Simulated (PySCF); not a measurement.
# C₃H₁₁PSi₂: a tour of settings, part 2 of 2

PySCF 2.14.0. Atoms count from 0. The steps go on from the part before.

## (4) Indirect couplings: PBE0/ANO-RCC-VDZP

What the job is given:

```
{"job": {"kind": "j", "xc": "PBE0", "basis": "ANO-RCC-VDZP"}, "charge": 0, "multiplicity": 1}
C     -2.643550     0.455679     0.839445
Si    -1.076098    -0.581551     0.598305
C     -0.291627    -0.399175    -1.145398
Si     1.293041     0.393646    -0.409514
P      3.063552    -0.965636    -0.637797
C      0.504363     0.225139     1.331770
H     -3.468456     0.052546     0.261358
H     -2.488454     1.483024     0.525293
H     -2.947921     0.470364     1.880801
H     -1.291940    -1.971171     1.018932
H     -0.122356    -1.340021    -1.662004
H     -0.841568     0.240377    -1.829458
H      1.536627     1.784425    -0.832123
H      3.939269    -0.118138     0.016239
H      3.428522    -0.472330    -1.877339
H      1.059005    -0.412862     2.014276
H      0.340593     1.167715     1.845689
```

Method: PBE0/ANO-RCC-VDZP indirect spin-spin coupling, non-relativistic, gas phase.

Standard output:

```text
coarse grid: 14952 points
cycle   1  E = -1040.3073127284  dE =  3.426e-01  |g| = 5.621e-01  |ddm| = 5.320e+00
cycle   2  E = -1040.2613393745  dE =  4.597e-02  |g| = 6.784e-01  |ddm| = 1.416e+00
cycle   3  E = -1040.3894345945  dE = -1.281e-01  |g| = 5.688e-02  |ddm| = 8.843e-01
cycle   4  E = -1040.3903275666  dE = -8.930e-04  |g| = 2.297e-02  |ddm| = 9.926e-02
cycle   5  E = -1040.3904739536  dE = -1.464e-04  |g| = 4.746e-03  |ddm| = 2.925e-02
cycle   6  E = -1040.3904807748  dE = -6.821e-06  |g| = 1.041e-03  |ddm| = 6.592e-03
final grid: 128496 points
cycle   7  E = -1040.3929698145  dE = -2.503e-05  |g| = 7.529e-03  |ddm| = 3.413e-02
cycle   8  E = -1040.3929613942  dE =  8.420e-06  |g| = 9.376e-03  |ddm| = 1.866e-02
cycle   9  E = -1040.3929855610  dE = -2.417e-05  |g| = 4.956e-04  |ddm| = 1.083e-02
cycle  10  E = -1040.3929856297  dE = -6.875e-08  |g| = 1.664e-04  |ddm| = 7.879e-04
cycle  11  E = -1040.3929856369  dE = -7.117e-09  |g| = 4.428e-05  |ddm| = 2.144e-04
cycle  12  E = -1040.3929856374  dE = -5.973e-10  |g| = 7.910e-06  |ddm| = 6.486e-05
converged SCF energy = -1040.3929856374

Indirect spin-spin couplings (Hz)
  i      j    bonds     total        FC       PSO       DSO        SD
  0 C    1 Si   1    -71.430   -72.101     1.908    -0.086    -1.150
  0 C    2 C    2      2.059     2.134    -0.065    -0.010         -
  0 C    3 Si   3     -2.200    -2.273     0.044     0.026     0.002
  0 C    4 P    4      1.927     1.923     0.048    -0.075     0.031
  0 C    5 C    2      2.040     2.114    -0.063    -0.010         -
  0 C    6 H    1     99.226    96.942     1.645     0.639         -
  0 C    7 H    1    103.814   101.546     1.605     0.663         -
  0 C    8 H    1     99.437    97.155     1.643     0.639         -
  0 C    9 H    2     10.424    10.690    -0.035    -0.232         -
  0 C   10 H    3      2.327     2.473     0.131    -0.277         -
  0 C   11 H    3      3.351     3.284    -0.028     0.094         -
  0 C   12 H    4      0.904     0.970     0.027    -0.093         -
  0 C   13 H    5     -0.184    -0.076     0.073    -0.182         -
  0 C   14 H    5     -0.191    -0.079     0.074    -0.186         -
  0 C   15 H    3      2.311     2.458     0.131    -0.277         -
  0 C   16 H    3      3.353     3.287    -0.028     0.094         -
  1 Si   2 C    1    -51.901   -50.913     0.357    -0.113    -1.232
  1 Si   3 Si   2    -34.382   -34.398    -0.162     0.020     0.158
  1 Si   4 P    3     -1.693    -1.777     0.058     0.031    -0.006
  1 Si   5 C    1    -51.835   -50.830     0.344    -0.113    -1.235
  1 Si   6 H    2     10.039     9.972     0.159     0.086    -0.179
  1 Si   7 H    2     11.288    11.052     0.299     0.077    -0.140
  1 Si   8 H    2      9.895     9.829     0.158     0.088    -0.180
  1 Si   9 H    1   -315.829  -315.782     0.651    -0.342    -0.355
  1 Si  10 H    2     11.687    11.909    -0.051     0.059    -0.230
  1 Si  11 H    2     10.838    11.006    -0.024     0.070    -0.214
  1 Si  12 H    3     -3.283    -3.629     0.101     0.205     0.040
  1 Si  13 H    4      0.606     0.467    -0.046     0.172     0.013
  1 Si  14 H    4      0.775     0.623    -0.048     0.185     0.014
  1 Si  15 H    2     11.659    11.883    -0.052     0.060    -0.231
  1 Si  16 H    2     10.843    11.013    -0.026     0.070    -0.214
  2 C    3 Si   1    -53.996   -53.294     0.561    -0.117    -1.146
  2 C    4 P    2     22.763    22.690    -0.104    -0.007     0.184
  2 C    5 C    2     13.044    13.091    -0.080     0.034         -
  2 C    6 H    3      0.402     0.407     0.020    -0.025         -
  2 C    7 H    3      0.817     0.760    -0.000     0.058         -
  2 C    8 H    3      6.627     6.816     0.159    -0.347         -
  2 C    9 H    2      5.711     5.844     0.053    -0.186         -
  2 C   10 H    1    100.886    98.258     1.705     0.924         -
  2 C   11 H    1    100.776    98.156     1.705     0.915         -
  2 C   12 H    2      5.962     6.086     0.057    -0.181         -
  2 C   13 H    3      6.622     6.910     0.060    -0.348         -
  2 C   14 H    3     -0.467    -0.435     0.006    -0.038         -
  2 C   15 H    3      3.930     4.094     0.104    -0.268         -
  2 C   16 H    3      2.901     3.061     0.110    -0.270         -
  3 Si   4 P    1     23.638    22.990     8.225    -0.088    -7.490
  3 Si   5 C    1    -53.689   -52.964     0.552    -0.117    -1.159
  3 Si   6 H    4      0.432     0.278    -0.035     0.171     0.018
  3 Si   7 H    4      0.510     0.373     0.113    -0.014     0.039
  3 Si   8 H    4      0.425     0.272    -0.035     0.171     0.018
  3 Si   9 H    3     -3.522    -3.848     0.091     0.196     0.039
  3 Si  10 H    2     12.354    12.546    -0.012     0.046    -0.226
  3 Si  11 H    2     11.421    11.527     0.061     0.054    -0.222
  3 Si  12 H    1   -314.337  -314.453     0.837    -0.365    -0.356
  3 Si  13 H    2     12.415    12.500     0.039    -0.025    -0.099
  3 Si  14 H    2     12.284    12.357     0.045    -0.022    -0.096
  3 Si  15 H    2     12.363    12.563    -0.015     0.046    -0.232
  3 Si  16 H    2     11.357    11.462     0.061     0.054    -0.220
  4 P    5 C    2     18.412    18.391    -0.116    -0.007     0.144
  4 P    9 H    4      3.764     3.715     0.136    -0.083    -0.004
  4 P   10 H    3      9.541     9.351     0.215     0.179    -0.205
  4 P   11 H    3     10.870    11.125     0.206    -0.392    -0.069
  4 P   12 H    2     -9.171    -8.000    -0.597    -0.369    -0.205
  4 P   13 H    1    255.004   250.198     4.098     0.440     0.268
  4 P   14 H    1    253.987   249.211     4.069     0.436     0.270
  4 P   15 H    3      9.000     8.805     0.236     0.176    -0.217
  4 P   16 H    3     10.005    10.267     0.212    -0.394    -0.080
  5 C    6 H    3      6.626     6.816     0.158    -0.348         -
  5 C    7 H    3      0.779     0.721     0.002     0.055         -
  5 C    8 H    3      0.429     0.433     0.020    -0.024         -
  5 C    9 H    2      5.711     5.843     0.053    -0.185         -
  5 C   10 H    3      3.910     4.073     0.104    -0.268         -
  5 C   11 H    3      2.992     3.151     0.111    -0.270         -
  5 C   12 H    2      5.674     5.795     0.056    -0.176         -
  5 C   13 H    3      0.119     0.114    -0.005     0.009         -
  5 C   14 H    3      6.347     6.633     0.059    -0.345         -
  5 C   15 H    1    100.741    98.103     1.713     0.925         -
  5 C   16 H    1    100.978    98.360     1.702     0.916         -
  6 H    7 H    2    -20.251   -20.299     2.550    -2.502         -
  6 H    8 H    2    -20.870   -20.906     2.597    -2.562         -
  6 H    9 H    3     -0.024     0.171     0.244    -0.439         -
  6 H   10 H    4     -0.422    -0.254     0.356    -0.525         -
  6 H   12 H    5     -0.286     0.003     0.415    -0.705         -
  6 H   13 H    6     -0.315     0.090     0.386    -0.791         -
  6 H   14 H    6     -0.162     0.165     0.315    -0.642         -
  6 H   15 H    4     -0.159     0.433     0.861    -1.452         -
  6 H   16 H    4     -0.299     0.056     0.800    -1.155         -
  7 H    8 H    2    -20.304   -20.354     2.547    -2.497         -
  7 H    9 H    3      8.754    10.006     1.053    -2.305         -
  7 H   10 H    4     -0.359    -0.001     0.757    -1.115         -
  7 H   11 H    4      0.257    -0.171    -0.510     0.937         -
  7 H   13 H    6     -0.299     0.013     0.225    -0.536         -
  7 H   14 H    6     -0.298     0.018     0.220    -0.536         -
  7 H   15 H    4     -0.371    -0.010     0.759    -1.120         -
  7 H   16 H    4      0.250    -0.173    -0.501     0.923         -
  8 H    9 H    3     -0.071     0.130     0.251    -0.453         -
  8 H   10 H    4     -0.155     0.437     0.862    -1.454         -
  8 H   11 H    4     -0.290     0.062     0.800    -1.152         -
  8 H   12 H    5     -0.273     0.013     0.412    -0.699         -
  8 H   14 H    6     -0.352     0.057     0.383    -0.793         -
  8 H   15 H    4     -0.423    -0.254     0.358    -0.526         -
  9 H   10 H    3      4.284     4.099    -0.014     0.199         -
  9 H   11 H    3      2.032     2.942     0.845    -1.756         -
  9 H   12 H    4      0.596     1.699     0.574    -1.677         -
  9 H   13 H    5     -0.554    -0.070     0.299    -0.783         -
  9 H   14 H    5     -0.565    -0.028     0.322    -0.860         -
  9 H   15 H    3      4.304     4.117    -0.014     0.200         -
  9 H   16 H    3      2.049     2.960     0.846    -1.757         -
 10 H   11 H    2    -23.831   -24.384     2.402    -1.849         -
 10 H   12 H    3      2.012     2.894     0.830    -1.711         -
 10 H   13 H    4     -0.807     0.124     0.465    -1.396         -
 10 H   14 H    4     -0.175    -0.291    -0.115     0.232         -
 10 H   15 H    4      2.704     3.067     0.626    -0.989         -
 10 H   16 H    4     -2.608    -1.854     1.128    -1.882         -
 11 H   12 H    3      4.263     4.083     0.001     0.180         -
 11 H   14 H    4     -0.459    -0.351     0.253    -0.361         -
 11 H   15 H    4     -2.622    -1.868     1.128    -1.882         -
 11 H   16 H    4      2.659     3.029     0.626    -0.996         -
 12 H   13 H    3      2.127     1.979    -0.020     0.168         -
 12 H   14 H    3      3.327     3.072    -0.066     0.320         -
 12 H   15 H    3      2.070     2.943     0.827    -1.700         -
 12 H   16 H    3      4.391     4.199    -0.006     0.199         -
 13 H   14 H    2    -18.444   -18.626     0.994    -0.812         -
 13 H   16 H    4     -0.455    -0.410     0.235    -0.279         -
 14 H   15 H    4     -0.760     0.158     0.462    -1.380         -
 15 H   16 H    2    -23.823   -24.377     2.402    -1.848         -
```

It took 73 s on 1 thread of Arm Neoverse N1, shared host; peak memory 0.84 GiB.


A choice of the couplings up to four bonds, sorted by the number of bonds, with means over like pairs; isotopes 13C, 1H, 31P, 29Si:

| pair | bonds | J (Hz) | Fermi contact (Hz) | dihedral (°) |
| --- | --- | --- | --- | --- |
| Si1–H9 | 1 | -315.8 | -315.8 | – |
| Si3–H12 | 1 | -314.3 | -314.5 | – |
| P4–H13 | 1 | 254.5 | 249.7 | – |
| C2–H11 | 1 | 100.9 | 98.3 | – |
| C0–H6 | 1 | 100.8 | 98.5 | – |
| C2–H10 | 1 | 100.8 | 98.2 | – |
| C0–Si1 | 1 | -71.4 | -72.1 | – |
| C2–Si3 | 1 | -53.8 | -53.1 | – |
| Si1–C2 | 1 | -51.9 | -50.9 | – |
| Si1–Si3 | 2 | -34.4 | -34.4 | – |
| H10–H11 | 2 | -23.8 | -24.4 | – |
| C2–P4 | 2 | 20.6 | 20.5 | – |
| H6–H7 | 2 | -20.5 | -20.5 | – |
| H13–H14 | 2 | -18.4 | -18.6 | – |
| C2–C5 | 2 | 13.0 | 13.1 | – |
| Si3–H10 | 2 | 12.4 | 12.6 | – |
| Si3–H13 | 2 | 12.3 | 12.4 | – |
| Si1–H10 | 2 | 11.7 | 11.9 | – |
| P4–H11 | 3 | 10.4 | 10.7 | -130 |
| P4–H10 | 3 | 9.3 | 9.1 | -6 |
| H11–H12 | 3 | 4.3 | 4.1 | 2 |
| H9–H10 | 3 | 4.3 | 4.1 | 2 |
| C2–H15 | 3 | 3.9 | 4.1 | – |
| Si3–H9 | 3 | -3.5 | -3.8 | – |
| C0–H11 | 3 | 3.4 | 3.3 | -3 |
| Si1–H12 | 3 | -3.3 | -3.6 | – |
| C2–H13 | 3 | 3.2 | 3.3 | – |
| P4–H9 | 4 | 3.8 | 3.7 | – |
| H10–H15 | 4 | 2.7 | 3.1 | – |
| H11–H16 | 4 | 2.7 | 3.0 | – |
| H10–H16 | 4 | -2.6 | -1.9 | – |
| C0–P4 | 4 | 1.9 | 1.9 | – |

Means hide unlike values in this fixed geometry: C2–H13 from -0.5 to 6.6 Hz. They hold only if the pairs exchange fast.

The spin-dipole term was solved for some atoms only; pairs without it lack that part.

Joined with the shifts from before (PBE0/pcSseg-1, unscaled), the couplings predict the line list below for 400 MHz.

1H NMR δ 5.70 (m, 1H), 5.23 (m, 1H), 1.20 (dd, J = 254.5, 2.7 Hz, 2H), 0.53 (m, 2H), 0.52 (m, 2H), 0.34 (d, J = 2.9 Hz, 3H). The letters are first-order; like nuclei with unlike couplings give more lines.

## (5) NMR shieldings: PBE0/pcSseg-1

Settings changed since step 4:

```diff
@@ -1,2 +1,2 @@
-{"job": {"kind": "j", "xc": "PBE0", "basis": "ANO-RCC-VDZP"}, "charge": 0, "multiplicity": 1}
+{"job": {"kind": "nmr", "xc": "PBE0", "basis": "pcSseg-1", "pop": false}, "charge": 0, "multiplicity": 1}
 C     -2.643550     0.455679     0.839445
```

With the program's defaults for keys left out, this is: GIAO PBE0/pcSseg-1 NMR shielding, non-relativistic, gas phase.

Standard output:

```text
coarse grid: 14952 points
cycle   1  E = -1040.6082491851  dE =  3.173e-01  |g| = 5.614e-01  |ddm| = 3.690e+00
cycle   2  E = -1040.5636358532  dE =  4.461e-02  |g| = 6.796e-01  |ddm| = 1.210e+00
cycle   3  E = -1040.6889632399  dE = -1.253e-01  |g| = 5.477e-02  |ddm| = 7.872e-01
cycle   4  E = -1040.6897129036  dE = -7.497e-04  |g| = 2.391e-02  |ddm| = 1.025e-01
cycle   5  E = -1040.6898595873  dE = -1.467e-04  |g| = 4.204e-03  |ddm| = 2.828e-02
cycle   6  E = -1040.6898640916  dE = -4.504e-06  |g| = 1.467e-03  |ddm| = 6.774e-03
final grid: 128496 points
cycle   7  E = -1040.7249541220  dE = -2.298e-05  |g| = 8.046e-03  |ddm| = 2.552e-02
cycle   8  E = -1040.7249452331  dE =  8.889e-06  |g| = 9.842e-03  |ddm| = 1.831e-02
cycle   9  E = -1040.7249710397  dE = -2.581e-05  |g| = 5.407e-04  |ddm| = 1.042e-02
cycle  10  E = -1040.7249711000  dE = -6.024e-08  |g| = 2.172e-04  |ddm| = 8.598e-04
cycle  11  E = -1040.7249711122  dE = -1.219e-08  |g| = 3.749e-05  |ddm| = 2.307e-04
cycle  12  E = -1040.7249711125  dE = -3.354e-10  |g| = 8.751e-06  |ddm| = 5.808e-05
converged SCF energy = -1040.7249711125

GIAO shielding tensors (ppm)
atom      isotropic    diamagn.    paramagn.     s11        s22        s33       span
  0 C      186.620     253.021     -66.401    179.615    187.286    192.959     13.345
  1 Si     356.274     881.231    -524.957    317.256    368.951    382.616     65.360
  2 C      184.424     258.640     -74.216    168.179    187.955    197.139     28.959
  3 Si     362.095     881.386    -519.291    333.774    369.610    382.902     49.127
  4 P      613.206     967.414    -354.208    544.189    615.371    680.059    135.869
  5 C      184.731     258.892     -74.161    167.686    188.843    197.664     29.978
  6 H       31.403      29.341       2.063     26.982     28.249     38.978     11.996
  7 H       31.315      32.107      -0.791     26.943     30.075     36.929      9.986
  8 H       31.401      29.131       2.270     26.988     28.239     38.977     11.988
  9 H       26.492      30.055      -3.564     23.325     24.969     31.182      7.857
 10 H       31.173      32.286      -1.113     26.696     29.364     37.460     10.764
 11 H       31.205      32.907      -1.702     26.998     28.727     37.888     10.890
 12 H       26.014      30.589      -4.575     22.510     24.822     30.710      8.200
 13 H       30.549      29.482       1.067     25.157     27.436     39.055     13.898
 14 H       30.477      29.494       0.984     25.109     27.217     39.105     13.996
 15 H       31.207      32.215      -1.008     26.709     29.441     37.470     10.761
 16 H       31.199      32.755      -1.556     26.973     28.733     37.892     10.920
```

Wall time 32 s (1 thread of Arm Neoverse N1, shared host); peak memory 0.79 GiB.

Key values: δ C2 2.3, C0 0.3, Si1 -7.1, Si3 -12.9, H12 5.70, H9 5.23 ppm (means over like atoms).

## (6) NMR shieldings: WP04/LANL2DZ

Settings changed since step 5:

```diff
@@ -1,2 +1,2 @@
-{"job": {"kind": "nmr", "xc": "PBE0", "basis": "pcSseg-1", "pop": false}, "charge": 0, "multiplicity": 1}
+{"job": {"kind": "nmr", "xc": "WP04", "basis": "LANL2DZ", "pop": false, "scf": {"max_cycle": 74}}, "charge": 2, "multiplicity": 2}
 C     -2.643550     0.455679     0.839445
```

Method: WP04/LANL2DZ.

Standard output:

```text
RuntimeError: Electron number 40 and spin 1 are not consistent
Note mol.spin = 2S = Nalpha - Nbeta, not 2S+1
```

Wall time 0.04 s (1 thread of Arm Neoverse N1, shared host).

**What went wrong.** Charge and multiplicity don't fit the number of electrons: an even count needs an odd multiplicity, and the reverse. The remedy is to mend the charge or the multiplicity.

## (7) What came out

What follows sums up all 2 parts.

| quantity | value |
| --- | --- |
| 13C shifts against TMS (PBE0/pcSseg-1, means over atoms taken as alike) | 2.3, 0.3 ppm |
| 1H shifts against TMS (PBE0/pcSseg-1, means over atoms taken as alike) | 5.70, 5.23, 1.20, 0.53, 0.52, 0.34 ppm |
| 29Si shifts against TMS (PBE0/pcSseg-1) | -7.1, -12.9 ppm |
| 31P shifts against H3PO4 (PBE0/pcSseg-1) | -294.8 ppm |
| lowest singlet (PBE0/def2-SVPD) | 6.11 eV (203 nm), f = 0.000 |
| brightest single state of those computed | state 6, 6.87 eV, f = 0.151 |
| lowest triplet | 5.58 eV |
| largest coupling of the table (PBE0/ANO-RCC-VDZP) | 1J(Si,H) Si1–H9, -315.8 Hz |
| property runs in this session | 5, of which 1 failed and 0 gave unsound results |

In words: Single values in the summary come from the first sound run of each kind (PBE0/pcSseg-1; PBE0/def2-SVPD; PBE0/ANO-RCC-VDZP), which need not be the best level. At PBE0/pcSseg-1: The largest span, 136 ppm, is at P4, where the paramagnetic term is -354 ppm. The first singlet state (HOMO→LUMO 0.90) lies at 6.11 eV and is dark; of the 6 states computed, the strongest absorption comes from state 6 at 6.87 eV (the last computed, so partners may be missing). The lowest triplet lies 0.53 eV below the lowest singlet (triplets in Tamm-Dancoff, singlets in full TDDFT). Of the pairs tabulated at PBE0/ANO-RCC-VDZP, Si1–H9 couples most strongly (-315.8 Hz; Fermi contact -315.8 Hz). Couplings across rotatable bonds belong to this one conformer; where others are populated, the observed values are averages. Couplings from bases without tight functions are rough.
